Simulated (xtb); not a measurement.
**GFN2-xTB run of CH6BNSi (SMILES B[SiH2]C=N)**

What is the solvation energy at fixed shape (ALPB, methanol) of CH6BNSi at GFN2-xTB? 

The results are computed with xtb 6.7.1.

### 1 The system as given

CH6BNSi: 10 atoms, total charge 0, spin state singlet. As SMILES, `B[SiH2]C=N`.

Bond lengths: B1–Si2 1.942 Å, Si2–C3 1.927 Å, C3–N4 1.254 Å, B1–H5 1.170 Å, B1–H6 0.995 Å, Si2–H7 1.473 Å, Si2–H8 1.476 Å, C3–H9 1.089 Å, N4–H10 1.020 Å. Some angles: B1–Si2–C3 104.9°, Si2–C3–N4 128.7°, B1–Si2–H7 119.3°, B1–Si2–H8 118.7°, C3–Si2–H7 102.8°, C3–Si2–H8 103.8°, Si2–B1–H5 121.4°, Si2–B1–H6 121.7°, Si2–C3–H9 116.8°, N4–C3–H9 114.4°.

### 2 Energy and gradient at GFN2-xTB

The input, start.xyz:

```xyz
10

B     -1.286587     1.279290    -0.608233
Si    -0.582247    -0.499270    -0.271133
C      1.179753    -0.205880     0.450497
N      1.558863    -0.267720     1.644737
H     -1.045987     1.851740    -1.600403
H     -1.814810     1.771590     0.076780
H     -0.323037    -1.398550    -1.408113
H     -1.242667    -1.343000     0.743497
H      1.963913     0.057670    -0.258463
H      0.837213    -0.515520     2.321457
```

Started as:

```
$ xtb start.xyz --gfn 2 --grad > start.out 2> xtb.err
```

The program printed:

```text
* xtb version 6.7.1
[...]
          :  # basis functions                  28          :
[...]
          :  # electrons                        22          :
[...]
          :  Hamiltonian                  GFN2-xTB          :
[...]
          :  net charge                          0          :
          :  unpaired electrons                  0          :
[...]
   *** convergence criteria satisfied after 14 iterations ***
[...]
         ::                     SUMMARY                     ::
         :::::::::::::::::::::::::::::::::::::::::::::::::::::
         :: total energy             -10.980082900302 Eh    ::
         :: gradient norm              0.221291805419 Eh/a0 ::
         :: HOMO-LUMO gap              1.686000617323 eV    ::
         ::.................................................::
         :: SCC energy               -11.156741373198 Eh    ::
         :: -> isotropic ES            0.034226430659 Eh    ::
         :: -> anisotropic ES          0.002833698760 Eh    ::
         :: -> anisotropic XC          0.009271520749 Eh    ::
         :: -> dispersion             -0.005238074939 Eh    ::
         :: repulsion energy           0.176658472896 Eh    ::
         :: add. restraining           0.000000000000 Eh    ::
         :: total charge              -0.000000000000 e     ::
         :::::::::::::::::::::::::::::::::::::::::::::::::::::
[...]
        11        2.0000           -0.3529885              -9.6053 (HOMO)
        12                         -0.2910291              -7.9193 (LUMO)
[...]
     #   Z          covCN         q      C6AA      α(0)
     1   5 B        2.838     0.161    18.827     7.246
     2  14 Si       3.648     0.370   100.813    19.252
     3   6 C        2.705    -0.024    28.567     8.748
     4   7 N        1.775    -0.292    28.382     7.889
     5   1 H        0.939    -0.098     5.476     3.659
     6   1 H        0.957    -0.066     4.500     3.316
     7   1 H        0.916    -0.110     5.911     3.803
     8   1 H        0.915    -0.110     5.934     3.810
     9   1 H        0.925     0.031     2.568     2.506
    10   1 H        0.860     0.137     1.491     1.913
[...]
molecular dipole:
                 x           y           z       tot (Debye)
 q only:       -0.631       0.071      -0.292
   full:       -0.854       0.309      -0.417       2.540
molecular quadrupole (traceless):
[...]
          | TOTAL ENERGY              -10.980082900302 Eh   |
          | GRADIENT NORM               0.221291805419 Eh/α |
          | HOMO-LUMO GAP               1.686000617323 eV   |
           -------------------------------------------------
[...]
```

Standard error:

```text
normal termination of xtb
```

Wall time 0.047 s (1 thread of Intel Xeon Platinum 8259CL at 2.50GHz (Skylake/Cascade Lake), shared host).

### 3 Energy and gradient at GFN2-xTB (ALPB methanol)

The input, geom.xyz:

```xyz
10
start
B     -1.286587     1.279290    -0.608233
Si    -0.582247    -0.499270    -0.271133
C      1.179753    -0.205880     0.450497
N      1.558863    -0.267720     1.644737
H     -1.045987     1.851740    -1.600403
H     -1.814810     1.771590     0.076780
H     -0.323037    -1.398550    -1.408113
H     -1.242667    -1.343000     0.743497
H      1.963913     0.057670    -0.258463
H      0.837213    -0.515520     2.321457
```

Started as:

```
$ xtb geom.xyz --gfn 2 -c 0 --grad --alpb methanol | tee geom.out
```

The program printed, shortened:

```text
* xtb version 6.7.1
[...]
      * Solvation model:               ALPB
        Solvent                        methanol
[...]
        Solvent mass                       3.2040E+01 g/mol
[...]
          :  # basis functions                  28          :
[...]
          :  # electrons                        22          :
[...]
          :  Hamiltonian                  GFN2-xTB          :
[...]
          :  net charge                          0          :
          :  unpaired electrons                  0          :
[...]
   *** convergence criteria satisfied after 14 iterations ***
[...]
         ::                     SUMMARY                     ::
         :::::::::::::::::::::::::::::::::::::::::::::::::::::
         :: total energy             -10.988401436899 Eh    ::
         :: total w/o Gsasa/hb       -10.981488088666 Eh    ::
         :: gradient norm              0.220549797865 Eh/a0 ::
         :: HOMO-LUMO gap              1.745725841315 eV    ::
         ::.................................................::
         :: SCC energy               -11.165059909795 Eh    ::
         :: -> isotropic ES            0.038155703468 Eh    ::
         :: -> anisotropic ES          0.002963125804 Eh    ::
         :: -> anisotropic XC          0.008970220761 Eh    ::
         :: -> dispersion             -0.005253862044 Eh    ::
         :: -> Gsolv                  -0.008723052921 Eh    ::
         ::    -> Gelec               -0.001809704689 Eh    ::
         ::    -> Gsasa               -0.008834495721 Eh    ::
         ::    -> Ghb                 -0.002023772328 Eh    ::
         ::    -> Gshift               0.003944919816 Eh    ::
[...]
        11        2.0000           -0.3568331              -9.7099 (HOMO)
        12                         -0.2926789              -7.9642 (LUMO)
[...]
molecular dipole:
                 x           y           z       tot (Debye)
 q only:       -0.758       0.104      -0.328
   full:       -0.943       0.331      -0.454       2.790
molecular quadrupole (traceless):
[...]
          | TOTAL ENERGY              -10.988401436899 Eh   |
          | GRADIENT NORM               0.220549797865 Eh/α |
          | HOMO-LUMO GAP               1.745725841315 eV   |
           -------------------------------------------------
[...]
```

Standard error:

```text
normal termination of xtb
```

Wall time 0.047 s (1 thread of Intel Xeon Platinum 8259CL at 2.50GHz (Skylake/Cascade Lake), shared host).

### 4 Summary of results

Level: GFN2-xTB.

```
                                        quantity          value
                         gas phase: total energy   -10.98008 Eh
                        gas phase: dipole moment         2.54 D
                          gas phase: HOMO energy       -9.61 eV
                          gas phase: LUMO energy       -7.92 eV
                        gas phase: HOMO–LUMO gap        1.69 eV
                    gas phase: dispersion energy  -13.75 kJ/mol
             gas phase: largest force on an atom     8.212 eV/Å
       gas phase: mean polarisability (D4 model)     62.1 bohr³
                    ALPB, methanol: total energy   -10.98840 Eh
                   ALPB, methanol: dipole moment         2.79 D
                     ALPB, methanol: HOMO energy       -9.71 eV
                     ALPB, methanol: LUMO energy       -7.96 eV
                   ALPB, methanol: HOMO–LUMO gap        1.75 eV
               ALPB, methanol: dispersion energy  -13.79 kJ/mol
      ALPB, methanol: solvent term in the energy   -22.9 kJ/mol
        ALPB, methanol: largest force on an atom     8.206 eV/Å
  ALPB, methanol: mean polarisability (D4 model)     62.2 bohr³
energy change from gas to solvent at fixed shape      -0.226 eV
```

In words: The solvent model (ALPB, methanol) lowers the energy by 0.23 eV (−21.8 kJ/mol) at the same shape. Mulliken charges (ALPB, methanol) run from -0.33 on N4 to +0.38 on Si2.
